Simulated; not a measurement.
# LuGaN2 (ordered alloy on rocksalt lattice): from bands to localised orbitals, part 4 of 4

Where do the localised orbitals of LuGaN2 (ordered alloy on rocksalt lattice) sit, how far are they spread, and how do the settings change that? Plan: PBE, anion s p, 6×6×6; PBE, anion s p, 4×4×4; PBE, anion s p, 8×8×8; PBE, anion p, 6×6×6; PBE, metal d and anion p, 6×6×6; PBE, metal d, 6×6×6; r2SCAN, anion s p, 6×6×6; r2SCAN, anion p, 6×6×6; r2SCAN, metal d, 6×6×6; HSE06, anion s p, 6×6×6 (level, trial orbitals, Wannier mesh).

unnamed code; plane waves, PAW; no spin-orbit coupling unless a run is so named.

### Step 10. r2SCAN, metal d, 6×6×6

input.yaml reads:

```yaml
crystal:
  lattice:
    - [1.6090532517, 0.928987328, 5.0670006812]
    - [-1.6090532517, 0.928987328, 5.0670006812]
    - [0.0, -1.857974656, 5.0670006812]
  atoms:
    - { symbol: Ga, position: [1.0, 0.0, 0.0] }
    - { symbol: Lu, position: [0.5, 0.5, 0.5] }
    - { symbol: "N", position: [0.256382637, 0.256382637, 0.256382637] }
    - { symbol: "N", position: [0.743617363, 0.743617363, 0.743617363] }
kpoints:
  mp_grid: { grid: [8, 8, 8] }
  band_path:
    path:
      - [[0.0, 0.0, 0.0], [0.5, 0.5, 0.5], [0.8109241311213, 0.1890758688787, 0.5]]
      - [[0.5, -0.1890758688787, 0.1890758688787], [0.5, 7.06388803123e-17, -8.135245671469e-17], [0.0, 0.0, 0.0], [0.3445379344393, -0.3445379344393, -4.323092624045e-17]]
      - [[0.6554620655607, 1.627313560611e-16, 0.3445379344393], [0.5, 5.4927524307e-17, 0.5], [0.0, 0.0, 0.0]]
    npoints: 10
hamiltonian:
  xc: r2scan
scf:
  occupations: { method: fixed }
  n_extra_bands: 6
output:
  forces: false
  stress: false
  eigenvalues: true
  wannier:
    kmesh: [6, 6, 6]
    projections: [{ species: Lu, l: d, shell: 5 }]
    minimise: true
    write_hr: true
    conv_tol: 1.0e-08
    max_iter: 3000
```

The run is started by

```
> dft run input.yaml --threads 4 --pin off --max-ram 3686MiB --backend cpu --events-out ev --progress --plain --runs-dir out
```

The program printed, cut to the lines that bear on the results:

```text
Warning: RAYON_NUM_THREADS=4 ignored (pool sized by the plan → 4); use --threads N
[...]
Lu: projections on atomic orbitals take those of the free atom [Kr 4d10] 4f14 5s2 5p6 5d1 6s2, of charge +0.00 (hamiltonian.pseudopotentials.projection_atoms); the dataset's partial waves leave at most 5.1e-5 of an orbital's norm unspanned inside its sphere
scf.n_extra_bands = 6 over 24 filled bands (N_el = 48.0): the run solves 30 bands
[...]
Pseudopotentials: kind: paw
[...]
SCF converged after 8 iterations
Free energy (F): -19307.714726 eV
[...]
E sigma→0 (E₀):  -19307.714726 eV
Fermi energy:    15.360376 eV
[...]
--- Band table (eV; the first three rows and the last of 65) ---
[...]
Wannier search: line search 1 of at most 3000: gauge-dependent spread (as the search counts it) 2.0964560 Å², largest recent change 2.6e-1 Å² and fall left 1.4e-2 Å² against conv_tol 1.0e-8 Å², 0 stops escaped
```

It took 12 s on 4 threads of Arm Neoverse V1, shared host; peak memory 0.56 GiB.

wannier.win names the bands that the functions span: combinations of 25-32 (counted from 1; 24 are filled). Combinations are drawn from entangled bands, so such a model needn't follow any one band.

The head of wannier.spreads.toml:

```toml
omega_i_ang2 = 29.840326237380957
omega_d_ang2 = 0.0000000000000000011326463313666245
omega_od_ang2 = 1.535094999497103
omega_total_ang2 = 31.37542123687806
least_projectability = 0.1685681855927482
b_vectors_match_mmn = true
n_iter = 28
converged = true
rejected_fitted_steps = 1
```

The functions (centres in Å, on-site energies from the top of the filled bands):

```
n      x      y      z  spread (Å²)  on-site (eV)  nearest atoms  distance (Å)
1  0.000  0.000  7.601        3.901         5.801            Lu2          0.00
2  0.000  0.000  7.601        9.849         8.130            Lu2          0.00
3  0.000  0.000  7.601        9.815         8.133            Lu2          0.00
4  0.000  0.000  7.601        3.909         5.795            Lu2          0.00
5  0.000  0.000  7.601        3.901         5.801            Lu2          0.00
```

Along the path each interpolated band stays within 0.56, 0.52, 0.83, 1.21, 1.41 eV of the nearest computed level, from the lowest band up.

Misses of an eV or more mean that the model does not follow those bands.

The least projectability is 0.17: some state is hardly reached by the trial orbitals.

### Step 11. HSE06, anion s p, 6×6×6

input.yaml reads:

```yaml
crystal:
  lattice:
    - [1.6090532517, 0.928987328, 5.0670006812]
    - [-1.6090532517, 0.928987328, 5.0670006812]
    - [0.0, -1.857974656, 5.0670006812]
  atoms:
    - { symbol: Ga, position: [1.0, 0.0, 0.0] }
    - { symbol: Lu, position: [0.5, 0.5, 0.5] }
    - { symbol: "N", position: [0.256382637, 0.256382637, 0.256382637] }
    - { symbol: "N", position: [0.743617363, 0.743617363, 0.743617363] }
kpoints:
  mp_grid: { grid: [6, 6, 6] }
  band_path:
    path:
      - [0.0, 0.0, 0.0]
      - [0.5, 0.5, 0.5]
      - [0.8109241311, 0.1890758689, 0.5]
      - [0.5, -0.1890758689, 0.1890758689]
      - [0.5, 0.0, 0.0]
      - [0.3445379344, -0.3445379344, 0.0]
      - [0.6554620656, 0.0, 0.3445379344]
      - [0.5, 0.0, 0.5]
      - [0.0, 0.5, 0.5]
    npoints: 1
hamiltonian:
  xc: hse06
scf:
  occupations: { method: fixed }
  n_extra_bands: 6
output:
  forces: false
  stress: false
  eigenvalues: true
  wannier:
    kmesh: [6, 6, 6]
    projections: [{ species: "N", l: s, shell: 2 }, { species: "N", l: p, shell: 2 }]
    minimise: true
    write_hr: true
    conv_tol: 1.0e-08
    max_iter: 3000
```

The run is started by

```
> dft run input.yaml --threads 4 --pin off --max-ram 3686MiB --backend cpu --events-out ev --progress --plain --runs-dir out
```

The program printed:

```text
Warning: RAYON_NUM_THREADS=4 ignored (pool sized by the plan → 4); use --threads N
basis.fft_grid_basis auto: the FFT boxes are laid along the combinations [[1, 0, -1], [0, 1, -1], [0, 0, 1]] of the cell's own vectors, 3.218, 3.218 and 5.397 Å long. The dense box has 24×24×40 points. Along the cell's own vectors, as sized, it would have 40×40×40, 2.78 times as many. Of the 12 symmetry operations that the crystal satisfies within crystal.symmetry.tolerance (time reversal apart; of a slab, those that keep its plane) the dense box along the cell's own vectors carries 12, and the one as laid loses 8 of those. basis.fft_grid_basis: typed keeps the cell's own vectors: state it where this run's energies or levels are differenced outside the engine with another run's, or held beside a run that keeps those vectors.
Lu: projections on atomic orbitals take those of the free atom [Kr 4d10] 4f14 5s2 5p6 5d1 6s2, of charge +0.00 (hamiltonian.pseudopotentials.projection_atoms); the dataset's partial waves leave at most 5.1e-5 of an orbital's norm unspanned inside its sphere
scf.n_extra_bands = 6 over 24 filled bands (N_el = 48.0): the run solves 30 bands
[... 5 set-up lines as earlier in the session ...]
Functional definition: HSE06
  parameter a = 0.25
  parameter omega = 0.11/bohr
  exchange = pbe_x - a*pbe_x_sr(omega) + a*exact_x_sr(omega)
  correlation = pbe_c
davidson cushion auto → on  (no smearing: the cushion is to keep the highest requested band from converging to the state above it; pin scf.eigensolver.cushion to override)
Crystal: 4 atoms, lattice volume = 45.445 Å³
Basis set: ecut = 420 eV, 899 PW (Γ), FFT grids on a1−a3, a2−a3, a3
Bands: 30, of which v1, the nominal top of the filled ones, is band 24 counted from 1 (23 counted from 0)
[... 2 set-up lines as earlier in the session ...]
k-points: 32 of 216
[... 4 set-up lines as earlier in the session ...]
PAW frozen core: Ga, regenerated for the run's functional, and the local potential with it (the file was generated under x = pbe(κ = 0.804, μ = 0.2195149727645171), c = pbe(β = 0.06672455060314922))
PAW frozen core: Lu, regenerated for the run's functional, and the local potential with it (the file was generated under x = pbe(κ = 0.804, μ = 0.2195149727645171), c = pbe(β = 0.06672455060314922))
PAW frozen core: N, regenerated for the run's functional, and the local potential with it (the file was generated under x = pbe(κ = 0.804, μ = 0.2195149727645171), c = pbe(β = 0.06672455060314922))
[... 1 set-up line as earlier in the session ...]
PAW one-centre angular grid: Lu, 590 points (default); XC on 96 Gauss nodes
[... 3 set-up lines as earlier in the session ...]
Functional: x = pbe(κ = 0.804, μ = 0.2195149727645171), c = pbe(β = 0.06672455060314922), warm-up for x = pbe(κ = 0.804, μ = 0.2195149727645171) + 0.25 (exact − pbe) at short range (hse, ω = 0.20786987370883472 Å⁻¹), c = pbe(β = 0.06672455060314922); HSE06 as pw.x's `hse` composes it (authors' and Libxc's form: `xc: wpbeh`)
SCF iter   1: F=—  HF=-19286.553782 eV  |F-HF|=—  |Δ(HF+E_count)|=         —  Δρ=4.05e-3  dr2=4.17e-3  ethr=1.77e-3  ⟨swp⟩=5.2  Hψ=4297  notcnv=0
preconditioner: auto → none  [insulator: Δε(μ)=1.488 eV  Ē_g=15.234 eV  n_scr=16 (ndim 8)  ℏωp=37.4 eV  f_vac=0.000]
SCF iter   2: F=—  HF=-19286.555340 eV  |F-HF|=—  |Δ(HF+E_count)|=   1.56e-3  Δρ=2.03e-3  dr2=1.25e-3  ethr=8.69e-6  ⟨swp⟩=4.2  Hψ=3592  notcnv=0
SCF iter   3: F=-19286.554113 eV  HF=-19286.554196 eV  |F-HF|=8.32e-5  |Δ(HF+E_count)|=   1.14e-3  Δρ=9.75e-4  dr2=1.90e-4  ethr=2.61e-6  ⟨swp⟩=4.0  Hψ=3047  notcnv=0
SCF 1 stopped early in 3 iterations: F = -19286.554113 eV  dr2 = 1.90e-4
Initial density: handed on by an earlier stage of this run
Initial wavefunctions: those handed on with the density
Functional: x = pbe(κ = 0.804, μ = 0.2195149727645171) + 0.25 (exact − pbe) at short range (hse, ω = 0.20786987370883472 Å⁻¹), c = pbe(β = 0.06672455060314922); HSE06 as pw.x's `hse` composes it (authors' and Libxc's form: `xc: wpbeh`)
Exchange kernel: α = 0.2500, screened, ω = 0.2079 Å⁻¹, Wigner–Seitz truncation, v(0) = 1044.7438 eV·Å³, q-mesh 6×6×6, nearest image of the exchange supercell L = 19.31 Å, pair-density grid 20×20×36, without the augmentation charges, whose exchange is taken in its separable form by FFT convolution over the k-point mesh (the finest that the files' search goes to), smooth part of the exact exchange by density-matrix convolution
Frozen-core exchange: fock
SCF iter   1: F=—  HF=-19286.885653 eV  |F-HF|=—  |Δ(HF+E_count)|=         —  Δρ=1.88e-2  dr2=7.54e-2  ethr=3.95e-6  ⟨swp⟩=6.8  Hψ=4771  notcnv=0
preconditioner: auto → none  [insulator: Δε(μ)=2.667 eV  Ē_g=18.472 eV  n_scr=16 (ndim 8)  ℏωp=37.4 eV  f_vac=0.000]
SCF iter   2: F=—  HF=-19286.813451 eV  |F-HF|=—  |Δ(HF+E_count)|=   7.22e-2  Δρ=9.04e-3  dr2=3.39e-2  ethr=3.95e-6  ⟨swp⟩=5.0  Hψ=4215  notcnv=0
SCF iter   3: F=—  HF=-19286.784557 eV  |F-HF|=—  |Δ(HF+E_count)|=   2.89e-2  Δρ=4.23e-3  dr2=5.47e-3  ethr=3.95e-6  ⟨swp⟩=4.0  Hψ=3710  notcnv=0
SCF iter   4: F=—  HF=-19286.809580 eV  |F-HF|=—  |Δ(HF+E_count)|=   2.50e-2  Δρ=3.11e-3  dr2=3.38e-3  ethr=3.95e-6  ⟨swp⟩=4.0  Hψ=3463  notcnv=0
iter 5 solved again at ethr=1.15e-7 eV; its pass at ethr=3.95e-6 eV (dr2=5.52e-5 eV) is discarded
SCF iter   5: F=—  HF=-19286.808299 eV  |F-HF|=—  |Δ(HF+E_count)|=   1.28e-3  Δρ=4.53e-4  dr2=9.92e-5  ethr=1.15e-7  ⟨swp⟩=2.0  Hψ=4962  notcnv=0
SCF iter   6: F=—  HF=-19286.808626 eV  |F-HF|=—  |Δ(HF+E_count)|=   3.27e-4  Δρ=3.53e-4  dr2=5.51e-5  ethr=1.15e-7  ⟨swp⟩=3.9  Hψ=2710  notcnv=0
SCF iter   7: F=-19286.808612 eV  HF=-19286.808612 eV  |F-HF|=2.50e-7  |Δ(HF+E_count)|=   1.39e-5  Δρ=7.05e-5  dr2=3.44e-6  ethr=1.09e-7  ⟨swp⟩=3.0  Hψ=2328  notcnv=0
SCF 2 stopped early in 7 iterations: F = -19286.808612 eV  dr2 = 3.44e-6
hybrid outer 1: dexx = +2.643e-2 eV, tail = 4.77e-4 eV
Exchange kernel: α = 0.2500, screened, ω = 0.2079 Å⁻¹, Wigner–Seitz truncation, v(0) = 1044.7438 eV·Å³, q-mesh 6×6×6, nearest image of the exchange supercell L = 19.31 Å, pair-density grid 20×20×36, without the augmentation charges, whose exchange is taken in its separable form by FFT convolution over the k-point mesh (the finest that the files' search goes to), smooth part of the exact exchange by density-matrix convolution
Frozen-core exchange: fock
SCF iter   1: F=—  HF=-19286.807243 eV  |F-HF|=—  |Δ(HF+E_count)|=         —  Δρ=8.61e-5  dr2=4.54e-6  ethr=4.97e-6  ⟨swp⟩=2.2  Hψ=2117  notcnv=0
preconditioner: auto → none  [insulator: Δε(μ)=2.657 eV  Ē_g=18.143 eV  n_scr=16 (ndim 8)  ℏωp=37.4 eV  f_vac=0.000]
SCF iter   2: F=—  HF=-19286.807250 eV  |F-HF|=—  |Δ(HF+E_count)|=   6.99e-6  Δρ=4.10e-5  dr2=6.60e-7  ethr=8.41e-9  ⟨swp⟩=4.3  Hψ=3865  notcnv=0
iter 3 solved again at ethr=6.93e-11 eV; its pass at ethr=9.93e-10 eV (dr2=3.33e-8 eV) is discarded
SCF iter   3: F=-19286.807249 eV  HF=-19286.807249 eV  |F-HF|=2.21e-9  |Δ(HF+E_count)|=   1.73e-7  Δρ=1.68e-5  dr2=5.44e-8  ethr=6.93e-11  ⟨swp⟩=2.1  Hψ=4645  notcnv=0
SCF 3 converged in 3 iterations: F = -19286.807249 eV  dr2 = 5.44e-8
hybrid outer 2: dexx = +2.250e-6 eV, tail = 3.22e-7 eV, Δε = 8.12e-3 eV (about 4.80e-4 eV left of the loop's levels)
NSCF: frozen V_eff on 9 k-points
NSCF: frozen V_eff on 35 k-points
the Wannier pass solved 35 of the 216 points of its mesh, and has the states at the others by symmetry: states obtained by the crystal's operations at points that were solved too leave a residual of 2.31e-13 eV (read by the count's bands and the next), within 8.33e-6 eV
hybrid SCF converged: 2 outer / 10 inner (+3 warm-up), last move |dexx| = 2.25e-6 eV, tail = 3.22e-7 eV
Stability not checked: this state was not tested for a lower state beside it, because the functional holds exact exchange (a hybrid, or Hartree-Fock), whose exchange loop this test does not read (fock_operator; see scf.lower_state_search)
Free energy (F): -19286.807249 eV
Frozen-core exchange: fock
Harris-Foulkes:  -19286.807249 eV  (|F-HF|=2.21e-9)
Internal energy: -19286.807249 eV  (E = F + TS)
E sigma→0 (E₀):  -19286.807249 eV
Fermi energy:    14.759337 eV
--- Per-component energies (eV) ---
  E_band       = 93.899373
  E_kinetic    = 797.726699
  E_local      = -8024.942983  (includes V_loc(G=0)·N_el)
  E_nonlocal   = 1086.866731
  E_hartree    = 3463.000416
  E_xc         = -326.931177
  E_vxc        = -374.210728  (∫ρ·V_xc dr)
  E_exx        = -182.214834  (= α·E_x^exact, valence–valence)
  E_paw        = -9517.538339  (= ΣΔE_a)
  E_vpaw       = 46.881338  (= ΣTr[D̂ρ^β])
  E_aug_tail   = 0.000048  (compensation charges beyond the density's cutoff)
  E_ewald      = -6584.523216
  E_core_change = 1.749404  (= ΣΔE_core)
  E_smearing   = -0.000000  (= −TS)
  E_closure    = -0.000000  (closes the sum)
  Σ components = -19286.807249   (vs F -19286.807249, Δ=0.00e0)
--- Band table (eV; the first three rows and the last of 32) ---
  k-point 0: bands = ["-42.2764", "-12.0997", "-11.3975", "-11.3975", "-2.3952", "-1.8811", "-1.8811", "-1.8355", "-1.7618", "-1.7618", "0.8257", "7.8756", "9.1487", "9.1851", "9.1851", "9.2701", "9.3390", "9.3390", "9.4020", "12.5369", "12.5369", "14.2280", "14.2280", "14.7593", "17.8474", "20.4689", "20.8430", "20.8430", "21.0830", "24.6137"]
  k-point 1: bands = ["-42.2603", "-12.0258", "-11.6952", "-11.4545", "-2.0787", "-1.9137", "-1.8655", "-1.7754", "-1.7495", "-1.7121", "0.8786", "8.3032", "9.1705", "9.2105", "9.2234", "9.2830", "9.3321", "9.3576", "9.3828", "11.4731", "12.3330", "12.6353", "14.0386", "14.3346", "19.0830", "19.8141", "21.5243", "21.6478", "22.2382", "23.5087"]
  k-point 2: bands = ["-42.2278", "-12.2391", "-11.8680", "-11.5663", "-2.2745", "-1.8562", "-1.8288", "-1.7682", "-1.7015", "-0.7935", "1.1351", "8.2534", "9.1949", "9.2551", "9.2650", "9.2901", "9.3078", "9.3265", "9.5339", "10.2528", "10.9740", "11.6239", "13.2703", "14.1185", "18.9661", "20.0480", "22.8053", "23.4306", "23.4856", "24.4583"]
  k-point 31: bands = ["-42.2764", "-12.1359", "-11.3982", "-11.3982", "-1.9400", "-1.8797", "-1.8797", "-1.7594", "-1.7594", "-1.0959", "-0.7288", "8.6597", "9.1920", "9.1920", "9.2465", "9.3392", "9.3392", "9.4020", "10.9179", "11.1849", "12.4629", "12.4629", "14.3456", "14.3456", "19.1283", "20.2484", "20.8972", "20.8972", "21.6193", "22.9852"]
Wannier search: line search 1 of at most 3000: gauge-dependent spread (as the search counts it) 3.0037841 Å², largest recent change 2.7e-1 Å² and fall left 3.6e-3 Å² against conv_tol 1.0e-8 Å², 0 stops escaped
```

Wall time 5.5 min (4 threads of Arm Neoverse V1, shared host); peak memory 2.4 GiB.

wannier.win names the bands that the functions span: combinations of 5-24 (counted from 1; 24 are filled). Combinations are drawn from entangled bands, so such a model needn't follow any one band.

The head of wannier.spreads.toml:

```toml
omega_i_ang2 = 15.960454923835869
omega_d_ang2 = 0.03773318568537165
omega_od_ang2 = 1.2637346452141975
omega_total_ang2 = 17.261922754735437
least_projectability = 0.6740231559789743
b_vectors_match_mmn = true
n_iter = 27
converged = true
rejected_fitted_steps = 0
```

The functions (centres in Å, on-site energies from the top of the filled bands):

```
n       x       y       z  spread (Å²)  on-site (eV)  nearest atoms  distance (Å)
1  -0.433   0.250   4.067        2.142        -6.165             N3          0.53
2   0.433  -0.250  11.134        2.142        -6.165             N4          0.53
3   0.000   0.000   3.467        2.204        -5.901             N3          0.43
4   0.433   0.250   4.067        2.142        -6.165             N3          0.53
5   0.000  -0.500   4.067        2.142        -6.165             N3          0.53
6   0.000   0.000  11.734        2.204        -5.901             N4          0.43
7  -0.433  -0.250  11.134        2.142        -6.165             N4          0.53
8   0.000   0.500  11.134        2.142        -6.165             N4          0.53
```

### Step 12. Comparison

```
                            run  functions  total spread (Å²)  invariant part (Å²)  mean spread (Å²)  largest miss of a band (eV)     time
          PBE, anion s p, 6×6×6          8             21.938               20.293             2.742                         0.36    4.3 s
          PBE, anion s p, 4×4×4          8             16.606               15.121             2.076                         0.34    3.4 s
          PBE, anion s p, 8×8×8          8             25.645               23.883             3.206                         0.38    6.5 s
            PBE, anion p, 6×6×6          6             19.526               18.934             3.254                         0.37    4.3 s
PBE, metal d and anion p, 6×6×6         11             41.312               38.578             3.756                         2.42      7 s
            PBE, metal d, 6×6×6          5             29.883               28.586             5.977                         1.54    7.5 s
       r2SCAN, anion s p, 6×6×6          8             22.379               20.714             2.797                         0.39      9 s
         r2SCAN, anion p, 6×6×6          6             19.020               18.474             3.170                         0.38    7.4 s
         r2SCAN, metal d, 6×6×6          5             31.375               29.840             6.275                         1.41     12 s
        HSE06, anion s p, 6×6×6          8             17.262               15.960             2.158                  not checked  5.5 min
```

### Step 13. Results

The summary covers parts 1 to 4.

```
                                     quantity                                 value
          total spread, PBE, anion s p, 6×6×6             21.94 Å² over 8 functions
          total spread, PBE, anion s p, 4×4×4             16.61 Å² over 8 functions
          total spread, PBE, anion s p, 8×8×8             25.65 Å² over 8 functions
            total spread, PBE, anion p, 6×6×6             19.53 Å² over 6 functions
total spread, PBE, metal d and anion p, 6×6×6            41.31 Å² over 11 functions
            total spread, PBE, metal d, 6×6×6             29.88 Å² over 5 functions
       total spread, r2SCAN, anion s p, 6×6×6             22.38 Å² over 8 functions
         total spread, r2SCAN, anion p, 6×6×6             19.02 Å² over 6 functions
         total spread, r2SCAN, metal d, 6×6×6             31.38 Å² over 5 functions
        total spread, HSE06, anion s p, 6×6×6             17.26 Å² over 8 functions
                     centres of the first set  0.39 to 0.52 Å from the nearest atom
```

What this shows: With PBE, anion s p, 6×6×6 the 8 functions move off the atoms, with a mean spread of 2.74 Å²; 93 % of the total is gauge invariant. The total spread goes from 16.61 Å² on 4×4×4 to 25.65 Å² on 8×8×8: finite differences in k understate it on coarse meshes, while the largest miss of a band goes from 0.34 to 0.38 eV. On one set and mesh the functional gives 21.94 (PBE), 22.38 (r2SCAN), 17.26 (HSE06) Å².
